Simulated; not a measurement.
# Am³²⁺ in [Kr] 4d10 4f14 5p3: an all-electron calculation

The task here is to estimate one member of a computed series from the others.

Method: Dirac Kohn-Sham, BP86, spin-unpolarised, spherical densities, point nucleus; open shells are shared between the two j in proportion to 2j + 1. Code: a radial shooting solver on a logarithmic mesh, Libxc functionals.

## What is computed

* element: americium (Z = 95)
* charge: +32
* electrons: 63
* configuration: [Kr] 4d10 4f14 5p3

Outer shells as boxes (Hund's rule):

Am³²⁺
```
[Kr] core
4d [↑↓][↑↓][↑↓][↑↓][↑↓]
4f [↑↓][↑↓][↑↓][↑↓][↑↓][↑↓][↑↓]
5p [↑ ][↑ ][↑ ]
```

Set-up of the first run:

The run's settings:

```text
Z 95
configuration [Kr] 4d10 4f14 5p3
relativity Dirac
functional b88,p86
spin unpolarised
j_filling average
nucleus point
c 137.035999084
```

The run is started by

```console
$ python run_ks.py task.json out
```

All runs below come from this command, one after another.

One table of the session follows, with a row left open; its other results are not shown here.

It belongs to the step «Shells». Radial moments (bohr):

| level | <r> | outermost maximum (interpolated) | 90 % within | nodes |
| --- | --- | --- | --- | --- |
| 1s1/2 | 0.01299 | 0.00764 | 0.0241 | 0 |
| 2s1/2 | 0.05369 | 0.0461 | 0.0852 | 1 |
| 2p1/2 | 0.04330 | 0.0326 | 0.0736 | 0 |
| 2p3/2 | 0.05395 | 0.0420 | 0.0877 | 0 |
| 3s1/2 | 0.1399 | 0.130 | 0.207 | 2 |
| 3p1/2 | 0.1311 | 0.120 | 0.199 | 1 |
| 3p3/2 | 0.1502 | 0.139 | 0.225 | 1 |
| 3d3/2 | 0.1292 | 0.106 | 0.201 | 0 |
| 3d5/2 | ? | ? | ? | ? |
| 4s1/2 | 0.3010 | 0.289 | 0.431 | 3 |
| 4p1/2 | 0.2985 | 0.284 | 0.432 | 2 |
| 4p3/2 | 0.3340 | 0.319 | 0.481 | 2 |
| 4d3/2 | 0.3276 | 0.305 | 0.483 | 1 |
| 4d5/2 | 0.3378 | 0.315 | 0.497 | 1 |
| 4f5/2 | 0.3191 | 0.264 | 0.488 | 0 |
| 4f7/2 | 0.3238 | 0.268 | 0.494 | 0 |
| 5p1/2 | 0.5875 | 0.580 | 0.823 | 3 |
| 5p3/2 | 0.6392 | 0.636 | 0.893 | 3 |

Estimate the missing values for 3d5/2.

As computed: <r>: 0.1347; outermost maximum (interpolated): 0.111; 90 % within: 0.208; nodes: 0. In the column «<r>» it lies between 3p1/2 (0.1311) and 3s1/2 (0.1399).

Timing: the run behind this took 0.16 s (wall time) on one thread (processor not recorded).
